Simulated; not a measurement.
Born–Oppenheimer molecular dynamics of a periodic cell of 23 atoms, Na$_{7}$Cu$_{8}$O$_{8}$ (host NaCuO, host structure I4/m, one Na atom removed). It starts from an unrelaxed structure (largest force component 3.90 eV/Å).

The calculation used an electronic-structure code, DFT PBE-D3(BJ), scalar-relativistic, plane waves, PAW. Settings: cutoff 420 eV, k mesh 1x1x2, fermi-dirac smearing 0.05 eV, no spin polarisation.

| Property | Result |
| --- | --- |
| ensemble | NVE (velocity Verlet) |
| time step | 1 fs |
| steps asked | 60 |
| starting velocities drawn for | 2400 K |
| seed | 1508 |

Frames 1 fs apart, positions in Å.

Velocities at 50.0 fs (Å/ps):

```
Na 7.69 4.30 10.55
Na 5.13 10.73 3.15
Na -5.11 2.42 1.28
Cu 1.82 6.04 3.95
Cu -1.32 -3.13 4.12
Cu 1.02 -3.89 -3.64
Cu 3.98 -0.32 2.65
O -22.50 7.93 11.30
O 4.93 19.79 12.18
O 8.72 -3.92 -9.99
O -3.14 -22.82 -14.30
Na -1.30 3.44 -4.99
Na -3.94 -14.51 -9.26
Na -1.86 7.36 5.43
Na -4.06 -3.60 3.94
Cu -3.54 -1.84 -6.05
Cu 2.86 1.37 -1.23
Cu -2.42 -2.76 5.46
Cu -2.03 -0.30 -2.91
O 1.66 4.27 -14.48
O 5.16 16.95 0.92
O 16.02 0.72 2.88
O -7.28 -18.31 -12.32
```

```xyz
23
Lattice="8.8700 0.0000 0.0000 0.0000 8.8700 0.0000 0.0000 0.0000 4.6700" Properties=species:S:1:pos:R:3 time_fs=50.0 energy_less_start_eV=2.025 T=1687
Na 6.036 -0.143 -0.075
Na -0.041 3.320 0.385
Na 3.231 -0.090 -0.518
Cu 3.146 6.060 0.219
Cu 1.202 1.204 2.550
Cu 1.104 7.340 2.209
Cu 3.164 3.242 0.134
O 1.956 4.644 0.150
O -0.141 2.570 2.653
O 2.035 -0.135 2.015
O 4.140 1.701 0.045
Na 1.675 4.540 2.506
Na 4.915 7.260 2.359
Na 7.466 4.123 2.767
Na 4.165 1.220 2.192
Cu 7.415 1.320 1.959
Cu 5.883 5.904 -0.214
Cu 5.762 3.060 0.272
Cu 7.704 7.486 2.184
O 6.362 -0.276 2.200
O 4.489 7.394 0.032
O 7.218 4.488 0.395
O -0.255 6.186 1.560
23
Lattice="8.8700 0.0000 0.0000 0.0000 8.8700 0.0000 0.0000 0.0000 4.6700" Properties=species:S:1:pos:R:3 time_fs=51.0 energy_less_start_eV=2.139 T=1647
Na 6.044 -0.138 -0.064
Na -0.035 3.331 0.388
Na 3.225 -0.087 -0.517
Cu 3.148 6.066 0.223
Cu 1.200 1.201 2.554
Cu 1.105 7.336 2.206
Cu 3.168 3.241 0.137
O 1.934 4.652 0.161
O -0.136 2.590 2.665
O 2.045 -0.139 2.005
O 4.137 1.679 0.031
Na 1.673 4.544 2.501
Na 4.910 7.245 2.349
Na 7.464 4.131 2.773
Na 4.161 1.216 2.196
Cu 7.412 1.318 1.953
Cu 5.886 5.905 -0.215
Cu 5.760 3.058 0.277
Cu 7.701 7.486 2.182
O 6.363 -0.271 2.185
O 4.495 7.410 0.033
O 7.232 4.489 0.398
O -0.262 6.168 1.548
23
Lattice="8.8700 0.0000 0.0000 0.0000 8.8700 0.0000 0.0000 0.0000 4.6700" Properties=species:S:1:pos:R:3 time_fs=52.0 energy_less_start_eV=2.244 T=1610
Na 6.052 -0.133 -0.054
Na -0.029 3.341 0.391
Na 3.218 -0.085 -0.515
Cu 3.150 6.072 0.227
Cu 1.198 1.198 2.558
Cu 1.106 7.331 2.202
Cu 3.172 3.241 0.139
O 1.913 4.660 0.173
O -0.130 2.608 2.677
O 2.058 -0.142 1.994
O 4.136 1.658 0.017
Na 1.672 4.547 2.496
Na 4.905 7.230 2.340
Na 7.461 4.139 2.778
Na 4.157 1.213 2.200
Cu 7.408 1.316 1.948
Cu 5.889 5.906 -0.216
Cu 5.758 3.055 0.283
Cu 7.699 7.485 2.179
O 6.364 -0.263 2.171
O 4.501 7.424 0.033
O 7.244 4.490 0.399
O -0.267 6.149 1.537
23
Lattice="8.8700 0.0000 0.0000 0.0000 8.8700 0.0000 0.0000 0.0000 4.6700" Properties=species:S:1:pos:R:3 time_fs=53.0 energy_less_start_eV=2.338 T=1577
Na 6.061 -0.128 -0.044
Na -0.022 3.351 0.394
Na 3.210 -0.082 -0.514
Cu 3.151 6.078 0.230
Cu 1.196 1.196 2.563
Cu 1.106 7.326 2.198
Cu 3.176 3.241 0.142
O 1.892 4.667 0.184
O -0.123 2.624 2.688
O 2.072 -0.146 1.984
O 4.136 1.638 0.002
Na 1.670 4.550 2.491
Na 4.900 7.214 2.330
Na 7.458 4.148 2.783
Na 4.153 1.210 2.204
Cu 7.405 1.314 1.942
Cu 5.892 5.907 -0.217
Cu 5.755 3.052 0.288
Cu 7.697 7.485 2.176
O 6.365 -0.254 2.157
O 4.507 7.435 0.034
O 7.253 4.490 0.400
O -0.271 6.130 1.527
23
Lattice="8.8700 0.0000 0.0000 0.0000 8.8700 0.0000 0.0000 0.0000 4.6700" Properties=species:S:1:pos:R:3 time_fs=54.0 energy_less_start_eV=2.417 T=1550
Na 6.070 -0.122 -0.034
Na -0.015 3.361 0.396
Na 3.201 -0.079 -0.512
Cu 3.153 6.083 0.234
Cu 1.193 1.195 2.567
Cu 1.107 7.321 2.194
Cu 3.180 3.241 0.144
O 1.873 4.674 0.195
O -0.116 2.640 2.699
O 2.089 -0.150 1.973
O 4.136 1.619 -0.012
Na 1.669 4.554 2.486
Na 4.894 7.198 2.320
Na 7.455 4.158 2.788
Na 4.149 1.207 2.208
Cu 7.402 1.312 1.937
Cu 5.895 5.908 -0.217
Cu 5.753 3.050 0.293
Cu 7.695 7.484 2.173
O 6.366 -0.244 2.143
O 4.514 7.444 0.035
O 7.260 4.491 0.400
O -0.274 6.112 1.518
23
Lattice="8.8700 0.0000 0.0000 0.0000 8.8700 0.0000 0.0000 0.0000 4.6700" Properties=species:S:1:pos:R:3 time_fs=55.0 energy_less_start_eV=2.480 T=1528
Na 6.079 -0.116 -0.024
Na -0.007 3.370 0.399
Na 3.191 -0.075 -0.511
Cu 3.155 6.089 0.238
Cu 1.190 1.194 2.571
Cu 1.107 7.316 2.189
Cu 3.184 3.240 0.147
O 1.855 4.681 0.206
O -0.107 2.654 2.710
O 2.108 -0.154 1.962
O 4.138 1.603 -0.027
Na 1.667 4.557 2.482
Na 4.888 7.181 2.311
Na 7.452 4.168 2.792
Na 4.146 1.204 2.212
Cu 7.399 1.310 1.932
Cu 5.898 5.909 -0.217
Cu 5.751 3.047 0.299
Cu 7.692 7.484 2.170
O 6.366 -0.232 2.129
O 4.521 7.451 0.036
O 7.263 4.492 0.400
O -0.275 6.094 1.509
23
Lattice="8.8700 0.0000 0.0000 0.0000 8.8700 0.0000 0.0000 0.0000 4.6700" Properties=species:S:1:pos:R:3 time_fs=56.0 energy_less_start_eV=2.523 T=1512
Na 6.089 -0.109 -0.015
Na 0.002 3.378 0.402
Na 3.180 -0.072 -0.509
Cu 3.157 6.095 0.241
Cu 1.186 1.193 2.575
Cu 1.107 7.310 2.185
Cu 3.187 3.240 0.149
O 1.838 4.688 0.217
O -0.099 2.666 2.720
O 2.128 -0.157 1.952
O 4.141 1.588 -0.041
Na 1.665 4.561 2.477
Na 4.881 7.164 2.301
Na 7.448 4.179 2.797
Na 4.142 1.202 2.215
Cu 7.396 1.309 1.927
Cu 5.901 5.910 -0.217
Cu 5.748 3.045 0.304
Cu 7.690 7.483 2.167
O 6.366 -0.218 2.116
O 4.528 7.455 0.036
O 7.263 4.493 0.399
O -0.275 6.077 1.502
23
Lattice="8.8700 0.0000 0.0000 0.0000 8.8700 0.0000 0.0000 0.0000 4.6700" Properties=species:S:1:pos:R:3 time_fs=57.0 energy_less_start_eV=2.547 T=1504
Na 6.099 -0.102 -0.006
Na 0.012 3.387 0.404
Na 3.168 -0.070 -0.507
Cu 3.159 6.100 0.245
Cu 1.182 1.192 2.580
Cu 1.107 7.304 2.180
Cu 3.191 3.240 0.151
O 1.823 4.695 0.228
O -0.089 2.677 2.729
O 2.150 -0.160 1.942
O 4.144 1.575 -0.054
Na 1.663 4.564 2.473
Na 4.874 7.147 2.291
Na 7.444 4.191 2.801
Na 4.139 1.200 2.219
Cu 7.393 1.307 1.922
Cu 5.904 5.911 -0.216
Cu 5.746 3.042 0.310
Cu 7.688 7.482 2.164
O 6.366 -0.203 2.103
O 4.536 7.457 0.037
O 7.259 4.494 0.397
O -0.275 6.061 1.496
23
Lattice="8.8700 0.0000 0.0000 0.0000 8.8700 0.0000 0.0000 0.0000 4.6700" Properties=species:S:1:pos:R:3 time_fs=58.0 energy_less_start_eV=2.550 T=1503
Na 6.110 -0.094 0.003
Na 0.022 3.395 0.407
Na 3.155 -0.067 -0.505
Cu 3.161 6.106 0.248
Cu 1.178 1.191 2.584
Cu 1.106 7.298 2.175
Cu 3.194 3.240 0.154
O 1.810 4.701 0.239
O -0.079 2.686 2.738
O 2.173 -0.163 1.931
O 4.149 1.564 -0.068
Na 1.661 4.567 2.468
Na 4.867 7.130 2.280
Na 7.439 4.203 2.805
Na 4.136 1.198 2.222
Cu 7.390 1.306 1.918
Cu 5.907 5.911 -0.216
Cu 5.744 3.040 0.315
Cu 7.685 7.480 2.160
O 6.365 -0.188 2.091
O 4.543 7.457 0.037
O 7.253 4.495 0.394
O -0.273 6.045 1.492
```

Of the whole run (60 fs, mean temperature of the second half 1755 K): The conserved energy stayed within 0.2 meV per atom of its start (net change -0.038 meV per atom), so the integration is sound. A run of 0.06 ps of so small a system gives no equilibrium averages. Limits of this set-up: coarse k mesh, odd electron count without spin.

The run took 7.8 min on 1 thread of Arm Neoverse V1, on a shared host, peak memory 0.72 GiB.
